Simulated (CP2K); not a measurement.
# C2H6NSi (SMILES [N]=CC[SiH3]), step by step

Aim: a geometry optimisation (GFN2-xTB), then vibrational wavenumbers of C2H6NSi. 

The results are computed with CP2K 2026.2.

2 further runs of the same task are left out: 2 set aside as unsound or not needed.

### 1 The system as given

C2H6NSi has 10 atoms, charge 0, and is taken as a doublet. SMILES: `[N]=CC[SiH3]`. All atoms were displaced at random from a relaxed shape. The run starts from this shape.

Bond lengths: N1–C2 1.206 Å, C2–C3 1.553 Å, C3–Si4 1.908 Å, C2–H5 1.076 Å, C3–H6 1.050 Å, C3–H7 1.061 Å, Si4–H8 1.476 Å, Si4–H9 1.538 Å, Si4–H10 1.475 Å. Some angles: N1–C2–C3 124.3°, C2–C3–Si4 108.0°, N1–C2–H5 123.3°, C3–C2–H5 112.4°, C2–C3–H6 107.6°, C2–C3–H7 109.9°, Si4–C3–H6 106.1°, Si4–C3–H7 109.7°, C3–Si4–H8 110.6°, C3–Si4–H9 108.2°.

### 2 A geometry optimisation at GFN2-xTB (run 1)

File mol.inp:

```
&GLOBAL
   PROJECT mol
   RUN_TYPE GEO_OPT
   PRINT_LEVEL LOW
&END

&FORCE_EVAL
   METHOD Quickstep
   &DFT
      CHARGE 0
      MULTIPLICITY 2
      UKS T
      # Quickstep
      &QS
         METHOD XTB
         EPS_DEFAULT 1.0E-10
         &XTB
            GFN_TYPE TBLITE
            &TBLITE
               METHOD GFN2
            &END
            CHECK_ATOMIC_CHARGES F
         &END
      &END
      &POISSON
         PERIODIC NONE
         POISSON_SOLVER ANALYTIC
      &END
      # SCF settings
      &SCF
         SCF_GUESS ATOMIC
         EPS_SCF 1.0E-07
         MAX_SCF 150
         ADDED_MOS 4
         &DIAGONALIZATION
            ALGORITHM STANDARD
         &END
         &MIXING
            METHOD DIRECT_P_MIXING
            ALPHA 0.4
         &END
         &SMEAR ON
            METHOD FERMI_DIRAC
            ELECTRONIC_TEMPERATURE [K] 300
         &END
      &END
      # extra output
      &PRINT
         &MOMENTS
            PERIODIC F
            REFERENCE COM
            MAX_MOMENT 1
         &END
         &MULLIKEN OFF
         &END
         &HIRSHFELD OFF
         &END
      &END
   &END
   # atoms, cell and kinds
   &SUBSYS
      &CELL
         ABC [angstrom] 18.6 19.6 20.1
         PERIODIC NONE
      &END
      &COORD
         N      8.115282    10.509119     7.997746
         C      8.538726    10.899202     9.057356
         C      9.834690    10.370497     9.729330
         Si     9.328386     9.160195    11.115109
         H      8.024549    11.618732     9.669550
         H     10.298214    11.181928    10.207386
         H     10.431638     9.864737     9.013213
         H      8.644617     7.981269    10.549506
         H      8.420688     9.912432    12.102254
         H     10.575452     8.760807    11.793206
      &END
   &END
&END

# ionic moves
&MOTION
   &GEO_OPT
      OPTIMIZER LBFGS
      MAX_ITER 100
      MAX_FORCE 1.0E-04
      RMS_FORCE 6.7E-05
   &END
   # extra output
   &PRINT
      &TRAJECTORY
         &EACH
            GEO_OPT 1
         &END
      &END
      &FORCES ON
         &EACH
            GEO_OPT 1
         &END
      &END
      &RESTART OFF
      &END
      &RESTART_HISTORY OFF
      &END
   &END
&END
```

On the command line:

```sh
$ OMP_NUM_THREADS=1 cp2k.psmp mol.inp > mol.out
```

Standard output:

```text
CP2K| version string:                                       CP2K version 2026.2
[...]
 GLOBAL| Method name                                                        CP2K
[...]
 GLOBAL| Run type                                                        GEO_OPT
[...]
                             - Atoms:                                         10
[...]
                             - Spherical basis functions:                     27
[...]
 Number of electrons:                                                         12
[...]
  *** SCF run converged in    24 steps ***
[...]
 ENERGY| Total FORCE_EVAL ( QS ) energy [hartree]            -11.884194458335045
[...]
 OPT| Step number                                                              1
[...]
 OPT| Total energy [hartree]                                      -11.8882849725
[...]
 OPT| Step number                                                             23
[...]
 OPT| Total energy [hartree]                                      -11.8905286081
[...]
 OPT| Step number                                                             24
[...]
 OPT| Total energy [hartree]                                      -11.8905287934
[...]
 ***                    GEOMETRY OPTIMIZATION COMPLETED                      ***
[...]
  *** SCF run converged in     2 steps ***
[...]
  Fermi energy:                                                -0.35714187958658
[...]
 TB_DIPOLE| Moment [Debye]          1.09796581      -0.56247679       2.86011061
 TB_DIPOLE| Derivative [a.u.]       0.00000000       0.00000000       0.00000000
 ENERGY| Total FORCE_EVAL ( QS ) energy [hartree]            -11.890528793373829
[...]
```

Run time: 1.6 s. Hardware: 1 thread of Arm Neoverse V1, shared host.

Step by step:

```
step  energy from the first frame kept (eV)  largest force (eV/Å)
   1                                 0.0000                1.7541
   2                                -0.0350                0.5244
   3                                -0.0440                0.3291
   4                                -0.0526                0.2527
   5                                -0.0568                0.1424
   6                                -0.0585                0.1056
   7                                -0.0592                0.0729
   8                                -0.0600                0.0839
   9                                -0.0604                0.1086
  10                                -0.0606                0.0945
  11                                -0.0607                0.0249
  12                                -0.0608                0.0251
  13                                -0.0608                0.0280
  14                                -0.0609                0.0243
  15                                -0.0609                0.0441
  16                                -0.0610                0.0111
  17                                -0.0610                0.0085
  18                                -0.0610                0.0120
  19                                -0.0610                0.0310
  20                                -0.0610                0.0126
  21                                -0.0610                0.0121
  22                                -0.0610                0.0152
  23                                -0.0611                0.0165
  24                                -0.0611                0.0046
  25                                -0.0611                0.0046
```

After the run. Bond lengths: N1–C2 1.228 Å, C2–C3 1.494 Å, C3–Si4 1.915 Å, C2–H5 1.100 Å, C3–H6 1.090 Å, C3–H7 1.090 Å, Si4–H8 1.459 Å, Si4–H9 1.465 Å, Si4–H10 1.463 Å. Some angles: N1–C2–C3 127.4°, C2–C3–Si4 109.7°, N1–C2–H5 119.5°, C3–C2–H5 113.1°, C2–C3–H6 109.2°, C2–C3–H7 109.3°, Si4–C3–H6 109.9°, Si4–C3–H7 110.1°, C3–Si4–H8 109.2°, C3–Si4–H9 108.3°.

### 3 The harmonic vibrations at GFN2-xTB (run 2)

File molecule.xyz:

```xyz
10

N      8.108142    10.510562     7.986523
C      8.560967    10.873117     9.068436
C      9.795368    10.375808     9.747944
Si     9.317652     9.152753    11.142335
H      8.020940    11.630519     9.655658
H     10.339333    11.222329    10.166357
H     10.432872     9.879247     9.017059
H      8.632223     8.004525    10.558901
H      8.444010     9.852529    12.087005
H     10.560734     8.757529    11.804438
```

File calc.py:

```python
import numpy as np
from ase.io import read
from ase.calculators.cp2k import CP2K
from ase.vibrations import Vibrations
from ase.thermochemistry import IdealGasThermo

atoms = read("molecule.xyz")
atoms.set_cell([18.5, 19.6, 20.1])
atoms.center()
cp2k_input = """
&FORCE_EVAL
   METHOD Quickstep
   &DFT
      CHARGE 0
      MULTIPLICITY 2
      LSD T
      &QS
         METHOD XTB
         EPS_DEFAULT 1.0E-10
         &XTB
            GFN_TYPE TBLITE
            &TBLITE
               METHOD GFN2
            &END TBLITE
            CHECK_ATOMIC_CHARGES F
         &END XTB
      &END QS
      &POISSON
         PERIODIC NONE
         POISSON_SOLVER ANALYTIC
      &END POISSON
      &SCF
         SCF_GUESS ATOMIC
         EPS_SCF 1.0E-08
         MAX_SCF 150
         ADDED_MOS 4
         &DIAGONALIZATION
            ALGORITHM STANDARD
         &END DIAGONALIZATION
         &MIXING
            METHOD DIRECT_P_MIXING
            ALPHA 0.4
         &END MIXING
         &SMEAR ON
            METHOD FERMI_DIRAC
            ELECTRONIC_TEMPERATURE [K] 300
         &END SMEAR
      &END SCF
      &PRINT
         &MOMENTS
            PERIODIC F
            REFERENCE COM
            MAX_MOMENT 1
         &END MOMENTS
         &MULLIKEN OFF
         &END MULLIKEN
         &HIRSHFELD OFF
         &END HIRSHFELD
      &END PRINT
   &END DFT
   &SUBSYS
   &END SUBSYS
&END FORCE_EVAL
"""
calculator = CP2K(command="cp2k.psmp -s", label="job", inp=cp2k_input, basis_set=None, basis_set_file=None, potential_file=None, pseudo_potential=None, xc=None, cutoff=None, max_scf=None, charge=None, uks=False,
            force_eval_method=None, print_level="LOW", poisson_solver=None, stress_tensor=False)
atoms.calc = calculator
energy = atoms.get_potential_energy()
print(f"energy {energy:.6f} eV")
vib = Vibrations(atoms, delta=0.02)
vib.run()
vib.summary()
modes = vib.get_energies()[-24:]
thermo = IdealGasThermo(vib_energies=modes, potentialenergy=energy, atoms=atoms, geometry="nonlinear", symmetrynumber=1, spin=0.5, ignore_imag_modes=True)
thermo.get_gibbs_energy(temperature=500, pressure=101325.0)
```

On the command line:

```sh
$ OMP_NUM_THREADS=1 python calc.py
```

Standard output:

```text
energy -323.557743 eV
---------------------
  #    meV     cm^-1
---------------------
  0    3.3i     26.3i
  1    1.4i     11.0i
  2    1.3i     10.4i
  3    0.0i      0.0i
  4    0.1       0.5
  5    0.1       0.9
  6   10.1      81.7
  7   13.5     109.2
  8   29.6     238.4
  9   48.5     391.0
 10   63.0     508.0
 11   66.7     538.0
 12   84.8     684.3
 13   94.4     761.5
 14   96.3     776.6
 15   97.2     784.3
 16   99.6     803.5
 17  101.5     818.5
 18  124.5    1004.4
 19  131.9    1063.5
 20  144.0    1161.3
 21  149.4    1204.7
 22  179.3    1446.0
 23  217.6    1755.0
 24  280.8    2264.6
 25  282.7    2280.5
 26  287.3    2316.8
 27  344.5    2778.2
 28  370.1    2984.8
 29  372.1    3001.3
---------------------
Zero-point energy: 1.845 eV
Enthalpy components at T = 500.00 K:
===============================
Enthalpy components at T = 500.00 K:
===============================
E_pot               -323.558 eV
E_ZPE                  1.845 eV
Cv_trans (0->T)        0.065 eV
Cv_rot (0->T)          0.065 eV
Cv_vib (0->T)          0.265 eV
-------------------------------
U                   -321.319 eV
===============================
(C_v -> C_p)           0.043 eV
-------------------------------
H                   -321.276 eV
===============================

Entropy components at T = 500.00 K and P = 101325.0 Pa:
=================================================
{"":15s}{"S":13s}     {"T*S:13s}
S_trans (1 bar)    0.0017927 eV/K        0.896 eV
S_rot              0.0011611 eV/K        0.581 eV
S_elec             0.0000597 eV/K        0.030 eV
S_vib              0.0009922 eV/K        0.496 eV
S (1 bar -> P)    -0.0000011 eV/K       -0.001 eV
-------------------------------------------------
S                  0.0040046 eV/K        2.002 eV
=================================================

Free energy components at T = 500.00 K and P = 101325.0 Pa:
=======================
    H       -321.276 eV
 -T*S         -2.002 eV
-----------------------
    G       -323.278 eV
=======================
```

job.out, shortened:

```text
CP2K| version string:                                       CP2K version 2026.2
[...]
 GLOBAL| Method name                                                        CP2K
[...]
 GLOBAL| Run type                                                   ENERGY_FORCE
[...]
 *** WARNING in qs_kind_types.F:2330 :: Information provided in the input ***
[... 112 lines left out ...]
  Non-self consistent dispersion energy:                        0.00000345704011
[...]
  *** SCF run converged in    15 steps ***
[...]
  Fermi energy:                                                -0.35556632007614
[...]
 TB_DIPOLE| Moment [Debye]          1.08291260      -0.54758991       2.81973098
 TB_DIPOLE| Derivative [a.u.]       0.0000000
```

It took 6 s on 1 thread of Arm Neoverse V1, shared host.

### 4 What came out

```
                                                               quantity             value
                               run 1, GFN2-xTB: total energy at the end      -11.89053 Eh
             run 1, GFN2-xTB: dipole moment (from atomic charges alone)            3.11 D
                            run 2, GFN2-xTB: lowest harmonic wavenumber           82 cm⁻¹
                           run 2, GFN2-xTB: highest harmonic wavenumber         3001 cm⁻¹
                                     run 2, GFN2-xTB: zero-point energy      178.0 kJ/mol
run 2, GFN2-xTB: ideal-gas entropy at 500 K (symmetry number 1 as used)  92.3 cal/(mol K)
```

The dipole (run 1, GFN2-xTB) comes from point charges on the atoms alone, without atomic dipoles, so it is partial. The optimisation (run 1, GFN2-xTB) took 24 steps and changed the energy by -0.172 eV. All 24 modes (run 2, GFN2-xTB) are real, so the shape is a minimum at this level.
